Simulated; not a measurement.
# Sodium, beta-Sn type under r²SCAN: from relaxation to bulk modulus, part 2 of 2

What does r²SCAN give for sodium in the beta-Sn type structure? We relax it, solve it on a dense k-mesh, switch on spin-orbit coupling, then scale the cell to 7 volumes from 88 to 112 % of the relaxed one and try a fit of the equation of state. The k-meshes are 10×10×7 for the relaxation; 17×17×16 for the dense run; 10×10×10 for spin-orbit coupling; 11×11×11 for the volumes.

DFT, r2SCAN, plane waves (500 eV) with PAW, scalar-relativistic. Earlier steps stand in the parts before.

### Step 4. A two-component run at the same geometry

input.yaml reads:

```yaml
crystal:
  lattice:
    - [-4.4378019039, 4.446464807, 1.8295059597]
    - [4.446464807, -4.4378019039, 1.8295059597]
    - [2.325992975, 2.325992975, -1.8136398368]
  atoms:
    - { symbol: Na, position: [0.0001631792, 0.9998368208, 0.0] }
    - { symbol: Na, position: [0.7498368208, 0.2501631792, 0.5] }
hamiltonian:
  xc: r2scan
  pseudopotentials:
    kind: paw_fr
    paw:
      Na: "pseudopotentials/Na.paw"
basis:
  ecutwfc: 500
  fft_grid_basis: typed
kpoints:
  mp_grid: { grid: [10, 10, 10], shift: [0, 0, 0] }
magnetization:
  noncollinear: true
  spin_orbit: true
scf:
  occupations: { method: fermi_dirac, width: 0.1 }
```

The run is started by

```sh
$ dft run input.yaml --threads 1 --pin off --max-ram 3584MiB --backend cpu --events-out ev --progress --plain --runs-dir out
```

The program printed, cut to the lines that bear on the results:

```text
[...]
Pseudopotentials: kind: paw_fr
Pseudopotential: Na, paw_fr, valence charge 9, recommended cutoff 500 eV (meta_gga), <dir>
Functional definition: r2SCAN
[...]
non-collinear run that drives no moment, with spin-orbit: no starting moment large enough to seed its density (crystal.atoms[].spin), no starting occupations that ask for one, no magnetisation constraint and no magnetic field, so the semilocal B_xc is pinned to zero
Crystal: 2 atoms, lattice volume = 75.752 Å³
Basis set: ecut = 500 eV, 1921 PW (Γ), exchange–correlation on 192×192×120 points (64 copies of the dense FFT grid, shifted against one another)
Bands: 26, of which v1, the nominal top of the filled ones, is band 18 counted from 1 (17 counted from 0)
Symmetry: 4 space group operations + 4 with time reversal
Magnetic group: BNS 15.86 (UNI 93), of the structure as read, at distance tolerance 4.2e-5 Å
k-points: 282 of 1000
[...]
spin=Noncollinear: Kerker preconditioning applied to the charge; magnetization (m_x, m_y, m_z) channels mix plain (no charge-response kernel on spin).
[...]
SCF iter   7: F=-2977.093035 eV  HF=-2977.093035 eV  |F-HF|=1.74e-9  |Δ(HF+E_count)|=   1.54e-8  Δρ=2.18e-6  dr2=4.58e-9  dr2_τ=6.75e-11  dr2_m=0.00e0 (ungated)  ethr=5.56e-10  |M|=0.00e0 ∫|m|=0.00e0 μB  |m|>n=0.0e0 m-floor=0.0e0 τ_xc=0.0e0  ⟨swp⟩=2.0  Hψ=7347  notcnv=0
[...]
SCF converged after 7 iterations
Magnetization: |M| = 0.0000 μB,  M = (+0.0000, +0.0000, +0.0000) μB
Absolute magnetization: 0.0000 μB (∫|m|)
  site 0: m = (+0.0000, +0.0000, +0.0000) μB, |m| = 0.0000 μB  (R = 1.51 Å)
  site 1: m = (+0.0000, +0.0000, +0.0000) μB, |m| = 0.0000 μB  (R = 1.51 Å)
Free energy (F): -2977.093035 eV
[...]
E sigma→0 (E₀):  -2977.077760 eV
Entropy (-TS):   -0.030551 eV (-15.275 meV/atom)
Fermi energy:    1.648374 eV
[...]
```

It took 2.4 min on 1 thread of Intel Xeon Platinum 8259CL at 2.50GHz (Skylake/Cascade Lake), shared host; peak memory 1.5 GiB.

With and without spin-orbit coupling:

|  | scalar-relativistic | with spin-orbit coupling |
| --- | --- | --- |
| k-mesh | 17×17×16 | 10×10×10 |
| gap on the mesh | none (levels filled in part) | none (levels filled in part) |

The meshes differ, so small differences between the columns need not come from spin-orbit coupling.

### Step 5. At 88 % of the relaxed volume

input.yaml reads:

```yaml
crystal:
  lattice:
    - [-4.2526744328, 4.260975954, 1.7531862368]
    - [4.260975954, -4.2526744328, 1.7531862368]
    - [2.2289617855, 2.2289617855, -1.7379819856]
  atoms:
    - { symbol: Na, position: [0.0001631792, 0.9998368208, 0.0] }
    - { symbol: Na, position: [0.7498368208, 0.2501631792, 0.5] }
hamiltonian:
  xc: r2scan
  pseudopotentials:
    kind: paw
    paw:
      Na: "pseudopotentials/Na.paw"
basis:
  ecutwfc: 500
  fft_grid_basis: typed
kpoints:
  mp_grid: { grid: [11, 11, 11], shift: [0, 0, 0] }
magnetization:
  spin_polarized: false
scf:
  occupations: { method: fermi_dirac, width: 0.1 }
  lower_state_search: "off"
output:
  stress: true
```

The run is started by

```sh
$ dft run input.yaml --threads 1 --pin off --max-ram 3584MiB --backend cpu --events-out ev --progress --plain --runs-dir out
```

The program printed, cut to the lines that bear on the results:

```text
[...]
[... 3 set-up lines as earlier in the session ...]
[...]
Crystal: 2 atoms, lattice volume = 66.662 Å³
Basis set: ecut = 500 eV, 1715 PW (Γ), exchange–correlation on 192×192×108 points (64 copies of the dense FFT grid, shifted against one another)
Bands: 13, of which v1, the nominal top of the filled ones, is band 9 counted from 1 (8 counted from 0)
[... 1 set-up line as earlier in the session ...]
Space group: C2/c (ITA 15), of the structure as read, at distance tolerance 4.1e-5 Å
k-points: 366 of 1331
[...]
SCF iter   1: F=-2977.185191 eV  HF=-2977.200713 eV  |F-HF|=1.55e-2  |Δ(HF+E_count)|=         —  Δρ=7.57e-3  dr2=1.69e-2  dr2_τ=2.72e-4  ethr=1.77e-3  ⟨swp⟩=4.4  Hψ=25301  notcnv=0
[...]
SCF iter   6: F=-2977.193926 eV  HF=-2977.193925 eV  |F-HF|=2.70e-8  |Δ(HF+E_count)|=   7.58e-8  Δρ=6.28e-6  dr2=1.35e-8  dr2_τ=2.11e-9  ethr=5.56e-10  ⟨swp⟩=4.0  Hψ=16295  notcnv=0
[...]
SCF converged after 6 iterations
Free energy (F): -2977.193926 eV
[...]
E sigma→0 (E₀):  -2977.179700 eV
Entropy (-TS):   -0.028452 eV (-14.226 meV/atom)
Fermi energy:    2.258388 eV
[...]
--- Stress (GPa, compression-positive) ---
        1.294190       0.100496      -0.020831
        0.100496       1.294190      -0.020831
       -0.020831      -0.020831       1.091649
  P = ⅓ Tr σ = 1.2267 GPa (12.267 kbar)
```

Run time: 34 s. Hardware: 1 thread of Intel Xeon Platinum 8259CL at 2.50GHz (Skylake/Cascade Lake), shared host; peak memory 1 GiB.

### Step 6. At 92 % of the relaxed volume

Edit input.yaml of step 5 so:

```diff
@@ -2,5 +2,5 @@
   lattice:
-    - [-4.2526744328, 4.260975954, 1.7531862368]
-    - [4.260975954, -4.2526744328, 1.7531862368]
-    - [2.2289617855, 2.2289617855, -1.7379819856]
+    - [-4.3161565447, 4.3245819874, 1.7793570539]
+    - [4.3245819874, -4.3161565447, 1.7793570539]
+    - [2.2622347773, 2.2622347773, -1.7639258401]
   atoms:
```

The run is started by

```sh
$ dft run input.yaml --threads 1 --pin off --max-ram 3584MiB --backend cpu --events-out ev --progress --plain --runs-dir out
```

The program printed, cut to the lines that bear on the results:

```text
[...]
[... 3 set-up lines as earlier in the session ...]
[...]
Crystal: 2 atoms, lattice volume = 69.692 Å³
Basis set: ecut = 500 eV, 1775 PW (Γ), exchange–correlation on 192×192×108 points (64 copies of the dense FFT grid, shifted against one another)
Bands: 13, of which v1, the nominal top of the filled ones, is band 9 counted from 1 (8 counted from 0)
[... 2 set-up lines as earlier in the session ...]
k-points: 366 of 1331
[...]
SCF iter   1: F=-2977.203756 eV  HF=-2977.219718 eV  |F-HF|=1.60e-2  |Δ(HF+E_count)|=         —  Δρ=7.41e-3  dr2=1.70e-2  dr2_τ=2.57e-4  ethr=1.77e-3  ⟨swp⟩=4.2  Hψ=25171  notcnv=0
[...]
SCF iter   6: F=-2977.212397 eV  HF=-2977.212397 eV  |F-HF|=3.01e-8  |Δ(HF+E_count)|=   9.89e-8  Δρ=5.99e-6  dr2=1.35e-8  dr2_τ=2.15e-9  ethr=5.56e-10  ⟨swp⟩=4.0  Hψ=16289  notcnv=0
[...]
SCF converged after 6 iterations
Free energy (F): -2977.212397 eV
[...]
E sigma→0 (E₀):  -2977.197835 eV
Entropy (-TS):   -0.029123 eV (-14.562 meV/atom)
Fermi energy:    2.050326 eV
[...]
--- Stress (GPa, compression-positive) ---
        0.803482       0.091298      -0.019468
        0.091298       0.803482      -0.019468
       -0.019468      -0.019468       0.619300
  P = ⅓ Tr σ = 0.7421 GPa (7.421 kbar)
```

Run time: 39 s. Hardware: 1 thread of Intel Xeon Platinum 8259CL at 2.50GHz (Skylake/Cascade Lake), shared host; peak memory 1.1 GiB.

### Step 7. At 96 % of the relaxed volume

Edit input.yaml of step 6 so:

```diff
@@ -2,5 +2,5 @@
   lattice:
-    - [-4.3161565447, 4.3245819874, 1.7793570539]
-    - [4.3245819874, -4.3161565447, 1.7793570539]
-    - [2.2622347773, 2.2622347773, -1.7639258401]
+    - [-4.3778242555, 4.386370078, 1.8047798752]
+    - [4.386370078, -4.3778242555, 1.8047798752]
+    - [2.2945567839, 2.2945567839, -1.7891281856]
   atoms:
```

The run is started by

```sh
$ dft run input.yaml --threads 1 --pin off --max-ram 3584MiB --backend cpu --events-out ev --progress --plain --runs-dir out
```

The program printed, cut to the lines that bear on the results:

```text
[...]
[... 3 set-up lines as earlier in the session ...]
[...]
Crystal: 2 atoms, lattice volume = 72.722 Å³
Basis set: ecut = 500 eV, 1859 PW (Γ), exchange–correlation on 192×192×120 points (64 copies of the dense FFT grid, shifted against one another)
Bands: 13, of which v1, the nominal top of the filled ones, is band 9 counted from 1 (8 counted from 0)
[... 2 set-up lines as earlier in the session ...]
k-points: 366 of 1331
[...]
SCF iter   1: F=-2977.213973 eV  HF=-2977.230534 eV  |F-HF|=1.66e-2  |Δ(HF+E_count)|=         —  Δρ=7.25e-3  dr2=1.70e-2  dr2_τ=2.45e-4  ethr=1.77e-3  ⟨swp⟩=4.1  Hψ=25035  notcnv=0
[...]
SCF iter   6: F=-2977.222531 eV  HF=-2977.222531 eV  |F-HF|=3.25e-8  |Δ(HF+E_count)|=   1.78e-7  Δρ=5.76e-6  dr2=1.42e-8  dr2_τ=2.13e-9  ethr=5.56e-10  ⟨swp⟩=4.0  Hψ=16309  notcnv=0
[...]
SCF converged after 6 iterations
Free energy (F): -2977.222531 eV
[...]
E sigma→0 (E₀):  -2977.207640 eV
Entropy (-TS):   -0.029782 eV (-14.891 meV/atom)
Fermi energy:    1.860360 eV
[...]
--- Stress (GPa, compression-positive) ---
        0.397901       0.082875      -0.018194
        0.082875       0.397901      -0.018194
       -0.018194      -0.018194       0.230236
  P = ⅓ Tr σ = 0.3420 GPa (3.420 kbar)
```

It took 41 s on 1 thread of Intel Xeon Platinum 8259CL at 2.50GHz (Skylake/Cascade Lake), shared host; peak memory 1.1 GiB.

### Step 8. At 100 % of the relaxed volume

Edit input.yaml of step 7 so:

```diff
@@ -2,5 +2,5 @@
   lattice:
-    - [-4.3778242555, 4.386370078, 1.8047798752]
-    - [4.386370078, -4.3778242555, 1.8047798752]
-    - [2.2945567839, 2.2945567839, -1.7891281856]
+    - [-4.4378019039, 4.446464807, 1.8295059597]
+    - [4.446464807, -4.4378019039, 1.8295059597]
+    - [2.325992975, 2.325992975, -1.8136398368]
   atoms:
```

The run is started by

```sh
$ dft run input.yaml --threads 1 --pin off --max-ram 3584MiB --backend cpu --events-out ev --progress --plain --runs-dir out
```

The program printed, cut to the lines that bear on the results:

```text
[...]
[... 3 set-up lines as earlier in the session ...]
[...]
Crystal: 2 atoms, lattice volume = 75.752 Å³
Basis set: ecut = 500 eV, 1921 PW (Γ), exchange–correlation on 192×192×120 points (64 copies of the dense FFT grid, shifted against one another)
Bands: 13, of which v1, the nominal top of the filled ones, is band 9 counted from 1 (8 counted from 0)
[... 2 set-up lines as earlier in the session ...]
k-points: 366 of 1331
[...]
SCF iter   1: F=-2977.217219 eV  HF=-2977.234619 eV  |F-HF|=1.74e-2  |Δ(HF+E_count)|=         —  Δρ=7.11e-3  dr2=1.71e-2  dr2_τ=2.36e-4  ethr=1.77e-3  ⟨swp⟩=4.0  Hψ=25153  notcnv=0
[...]
SCF iter   6: F=-2977.225768 eV  HF=-2977.225768 eV  |F-HF|=3.41e-8  |Δ(HF+E_count)|=   2.74e-7  Δρ=5.62e-6  dr2=1.56e-8  dr2_τ=2.04e-9  ethr=5.56e-10  ⟨swp⟩=4.1  Hψ=16298  notcnv=0
[...]
SCF converged after 6 iterations
Free energy (F): -2977.225768 eV
[...]
E sigma→0 (E₀):  -2977.210554 eV
Entropy (-TS):   -0.030428 eV (-15.214 meV/atom)
Fermi energy:    1.686247 eV
[...]
--- Stress (GPa, compression-positive) ---
        0.061282       0.075233      -0.017006
        0.075233       0.061282      -0.017006
       -0.017006      -0.017006      -0.091527
  P = ⅓ Tr σ = 0.0103 GPa (0.103 kbar)
```

Run time: 54 s. Hardware: 1 thread of Intel Xeon Platinum 8259CL at 2.50GHz (Skylake/Cascade Lake), shared host; peak memory 1.1 GiB.

### Step 9. At 104 % of the relaxed volume

Edit input.yaml of step 8 so:

```diff
@@ -2,5 +2,5 @@
   lattice:
-    - [-4.4378019039, 4.446464807, 1.8295059597]
-    - [4.446464807, -4.4378019039, 1.8295059597]
-    - [2.325992975, 2.325992975, -1.8136398368]
+    - [-4.4962007312, 4.5049776329, 1.8535811674]
+    - [4.5049776329, -4.4962007312, 1.8535811674]
+    - [2.3566016558, 2.3566016558, -1.8375062558]
   atoms:
@@ -26 +26,5 @@
   stress: true
+  write_density: true
+  write_potential: true
+  elf: true
+  volumetric_format: npy
```

The run is started by

```sh
$ dft run input.yaml --threads 1 --pin off --max-ram 3584MiB --backend cpu --events-out ev --progress --plain --runs-dir out
```

The program printed, cut to the lines that bear on the results:

```text
[...]
[... 3 set-up lines as earlier in the session ...]
[...]
Crystal: 2 atoms, lattice volume = 78.782 Å³
Basis set: ecut = 500 eV, 1973 PW (Γ), exchange–correlation on 200×200×120 points (64 copies of the dense FFT grid, shifted against one another)
Bands: 13, of which v1, the nominal top of the filled ones, is band 9 counted from 1 (8 counted from 0)
[... 1 set-up line as earlier in the session ...]
Space group: C2/c (ITA 15), of the structure as read, at distance tolerance 4.3e-5 Å
k-points: 366 of 1331
[...]
SCF iter   1: F=-2977.214655 eV  HF=-2977.233065 eV  |F-HF|=1.84e-2  |Δ(HF+E_count)|=         —  Δρ=6.99e-3  dr2=1.72e-2  dr2_τ=2.27e-4  ethr=1.77e-3  ⟨swp⟩=3.9  Hψ=24779  notcnv=0
[...]
SCF iter   6: F=-2977.223278 eV  HF=-2977.223278 eV  |F-HF|=3.28e-8  |Δ(HF+E_count)|=   4.47e-7  Δρ=5.34e-6  dr2=1.55e-8  dr2_τ=2.10e-9  ethr=5.56e-10  ⟨swp⟩=6.2  Hψ=29552  notcnv=0
[...]
SCF converged after 6 iterations
Free energy (F): -2977.223278 eV
[...]
E sigma→0 (E₀):  -2977.207747 eV
Entropy (-TS):   -0.031062 eV (-15.531 meV/atom)
Fermi energy:    1.526091 eV
[...]
--- Stress (GPa, compression-positive) ---
       -0.218958       0.068328      -0.015899
        0.068328      -0.218958      -0.015899
       -0.015899      -0.015899      -0.358356
  P = ⅓ Tr σ = -0.2654 GPa (-2.654 kbar)
--- Band table (eV; the first three rows and the last of 366) ---
  k-point 0: bands = ["-54.0680", "-54.0666", "-24.4931", "-24.4686", "-24.4634", "-24.4630", "-24.4628", "-24.4624", "-1.8611", "1.8624", "2.4477", "11.8291", "12.4098"]
[...]
```

It took 64 s on 1 thread of Intel Xeon Platinum 8259CL at 2.50GHz (Skylake/Cascade Lake), shared host; peak memory 1.2 GiB.

The maps below are laid out on this run's own conventional cell (a, b, c = 3.707, 12.730, 3.806 Å).

Density in a lattice plane of the grid's cell (edges 12.73 and 3.81 Å, at 0.500 of the third edge), which holds Na.

Values in e/Å³, 6 rows by 12 columns:
```
 0.03  0.03  0.03  0.03  0.03  0.04  2.00  0.04  0.03  0.04  0.03  0.03
 0.03  0.03  0.03  0.03  0.03  0.03  0.04  0.03  0.04  1.86  0.04  0.03
 0.03  0.03  0.03  0.03  0.03  0.03  0.03  0.03  0.09 19.92  0.09  0.03
 0.03  0.03  0.03  0.03  0.03  0.03  0.04  0.03  0.04  1.86  0.04  0.03
 0.03  0.03  0.03  0.03  0.03  0.04  2.00  0.04  0.03  0.04  0.03  0.03
 0.03  0.03  0.03  0.03  0.03  0.08 20.75  0.08  0.03  0.03  0.03  0.03
```
Columns run along the first of these edges and rows up along the second, over one cell in 12 and 6 even steps from the bottom left corner. Atoms in the plane (fractional): Na at (0.50, 0.00), Na at (0.75, 0.50).

ELF in the same plane.

Values, 6 rows by 12 columns:
```
0.33 0.52 0.53 0.37 0.54 0.03 0.57 0.03 0.34 0.03 0.33 0.53
0.37 0.53 0.53 0.34 0.53 0.33 0.03 0.34 0.02 0.56 0.02 0.54
0.48 0.55 0.54 0.44 0.54 0.55 0.48 0.55 0.02 0.19 0.02 0.55
0.37 0.53 0.53 0.34 0.53 0.33 0.03 0.34 0.02 0.56 0.02 0.54
0.33 0.52 0.53 0.37 0.54 0.03 0.57 0.03 0.34 0.03 0.33 0.53
0.44 0.54 0.55 0.48 0.56 0.06 0.14 0.06 0.56 0.48 0.55 0.54
```
Columns run along the first of these edges and rows up along the second, over one cell in 12 and 6 even steps from the bottom left corner. Atoms in the plane (fractional): Na at (0.50, 0.00), Na at (0.75, 0.50).

Both are smooth fields of the valence electrons: close to the nuclei they are not physical.

Outside the cores ELF peaks at 0.58 between the atoms, 2.3 Å from Na.

### Step 10. At 108 % of the relaxed volume

Edit input.yaml of step 9 so:

```diff
@@ -2,5 +2,5 @@
   lattice:
-    - [-4.4962007312, 4.5049776329, 1.8535811674]
-    - [4.5049776329, -4.4962007312, 1.8535811674]
-    - [2.3566016558, 2.3566016558, -1.8375062558]
+    - [-4.5531207071, 4.5620087206, 1.8770467112]
+    - [4.5620087206, -4.5531207071, 1.8770467112]
+    - [2.3864352236, 2.3864352236, -1.8607682982]
   atoms:
@@ -26,5 +26 @@
   stress: true
-  write_density: true
-  write_potential: true
-  elf: true
-  volumetric_format: npy
```

The run is started by

```sh
$ dft run input.yaml --threads 1 --pin off --max-ram 3584MiB --backend cpu --events-out ev --progress --plain --runs-dir out
```

The program printed, cut to the lines that bear on the results:

```text
[...]
[... 3 set-up lines as earlier in the session ...]
[...]
Crystal: 2 atoms, lattice volume = 81.812 Å³
Basis set: ecut = 500 eV, 2065 PW (Γ), exchange–correlation on 200×200×120 points (64 copies of the dense FFT grid, shifted against one another)
Bands: 13, of which v1, the nominal top of the filled ones, is band 9 counted from 1 (8 counted from 0)
[... 2 set-up lines as earlier in the session ...]
k-points: 366 of 1331
[...]
SCF iter   1: F=-2977.207344 eV  HF=-2977.226889 eV  |F-HF|=1.95e-2  |Δ(HF+E_count)|=         —  Δρ=6.87e-3  dr2=1.74e-2  dr2_τ=2.21e-4  ethr=1.77e-3  ⟨swp⟩=3.8  Hψ=24830  notcnv=0
[...]
SCF iter   6: F=-2977.216021 eV  HF=-2977.216021 eV  |F-HF|=3.23e-8  |Δ(HF+E_count)|=   5.88e-7  Δρ=5.29e-6  dr2=1.67e-8  dr2_τ=2.03e-9  ethr=5.56e-10  ⟨swp⟩=2.6  Hψ=17998  notcnv=0
[...]
SCF converged after 6 iterations
Free energy (F): -2977.216021 eV
[...]
E sigma→0 (E₀):  -2977.200179 eV
Entropy (-TS):   -0.031685 eV (-15.842 meV/atom)
Fermi energy:    1.378289 eV
[...]
--- Stress (GPa, compression-positive) ---
       -0.452642       0.061989      -0.014861
        0.061989      -0.452642      -0.014861
       -0.014861      -0.014861      -0.580072
  P = ⅓ Tr σ = -0.4951 GPa (-4.951 kbar)
```

It took 48 s on 1 thread of Intel Xeon Platinum 8259CL at 2.50GHz (Skylake/Cascade Lake), shared host; peak memory 1.2 GiB.

### Step 11. At 112 % of the relaxed volume

Edit input.yaml of step 10 so:

```diff
@@ -2,5 +2,5 @@
   lattice:
-    - [-4.5531207071, 4.5620087206, 1.8770467112]
-    - [4.5620087206, -4.5531207071, 1.8770467112]
-    - [2.3864352236, 2.3864352236, -1.8607682982]
+    - [-4.6086520422, 4.6176484569, 1.899939781]
+    - [4.6176484569, -4.6086520422, 1.899939781]
+    - [2.4155409607, 2.4155409607, -1.8834628311]
   atoms:
```

The run is started by

```sh
$ dft run input.yaml --threads 1 --pin off --max-ram 3584MiB --backend cpu --events-out ev --progress --plain --runs-dir out
```

The program printed, cut to the lines that bear on the results:

```text
[...]
[... 3 set-up lines as earlier in the session ...]
[...]
Crystal: 2 atoms, lattice volume = 84.842 Å³
Basis set: ecut = 500 eV, 2133 PW (Γ), exchange–correlation on 200×200×120 points (64 copies of the dense FFT grid, shifted against one another)
Bands: 13, of which v1, the nominal top of the filled ones, is band 9 counted from 1 (8 counted from 0)
[... 1 set-up line as earlier in the session ...]
Space group: C2/c (ITA 15), of the structure as read, at distance tolerance 4.4e-5 Å
k-points: 366 of 1331
[...]
SCF iter   1: F=-2977.196022 eV  HF=-2977.216746 eV  |F-HF|=2.07e-2  |Δ(HF+E_count)|=         —  Δρ=6.77e-3  dr2=1.76e-2  dr2_τ=2.16e-4  ethr=1.77e-3  ⟨swp⟩=3.7  Hψ=24623  notcnv=0
[...]
SCF iter   6: F=-2977.204793 eV  HF=-2977.204793 eV  |F-HF|=3.10e-8  |Δ(HF+E_count)|=   7.27e-7  Δρ=5.21e-6  dr2=1.77e-8  dr2_τ=1.93e-9  ethr=5.56e-10  ⟨swp⟩=2.5  Hψ=17987  notcnv=0
[...]
SCF converged after 6 iterations
Free energy (F): -2977.204793 eV
[...]
E sigma→0 (E₀):  -2977.188644 eV
Entropy (-TS):   -0.032297 eV (-16.149 meV/atom)
Fermi energy:    1.241469 eV
[...]
--- Stress (GPa, compression-positive) ---
       -0.647733       0.056113      -0.013884
        0.056113      -0.647733      -0.013884
       -0.013884      -0.013884      -0.764533
  P = ⅓ Tr σ = -0.6867 GPa (-6.867 kbar)
```

Wall time 54 s (1 thread of Intel Xeon Platinum 8259CL at 2.50GHz (Skylake/Cascade Lake), shared host); peak memory 1.2 GiB.

### Step 12. The equation of state

All volumes keep the relaxed shape and fractional coordinates.

| V (Å³/atom) | E − E₀ (meV/atom) | P from the stress (GPa) | P from the fit (GPa) |
| --- | --- | --- | --- |
| 33.331 | 15.4 | 1.23 | 1.21 |
| 34.846 | 6.4 | 0.74 | 0.72 |
| 36.361 | 1.5 | 0.34 | 0.33 |
| 37.876 | 0.0 | 0.01 | -0.01 |
| 39.391 | 1.4 | -0.27 | -0.28 |
| 40.906 | 5.2 | -0.50 | -0.51 |
| 42.421 | 11.0 | -0.69 | -0.70 |

Fit (Birch-Murnaghan, third order): V₀ = 37.843 Å³/atom, B₀ = 7.6 GPa, B₀′ = 3.6, largest residual 0.01 meV/atom.

### Step 13. Summary of results

What follows sums up all 2 parts.

| quantity | value |
| --- | --- |
| space group (spins left aside) | C2/c (No. 15) |
| conventional cell | a = 3.659 Å, b = 12.564 Å, c = 3.756 Å, β = 118.68° |
| volume | 37.876 Å³/atom |
| shortest distance | 3.659 Å |
| gap on the mesh | none (levels filled in part) |
| relative to bcc | +9 meV/atom |
| V₀, B₀, B₀′ | 37.843 Å³/atom, 7.6 GPa, 3.6 |

The relaxation shrank the cell by 4.3 % in volume. The cell has left its prototype: it ends as C2/c. What follows belongs to that structure, not to the type named at the start. The mesh has less symmetry than the lattice, which may have let the distortion in. Against the reference form of sodium (bcc, computed apart with the same settings) it stands 9 meV/atom higher. No gap shows: it is a metal or semimetal at this level. The total energy of the spin-orbit run (on a coarser mesh) lies +67 meV/atom from the scalar one; mesh and treatment of the core enter this figure, so it is no spin-orbit energy. The fitted modulus is 7.6 GPa, a soft solid; letting shape and positions relax at each volume could only lower it.
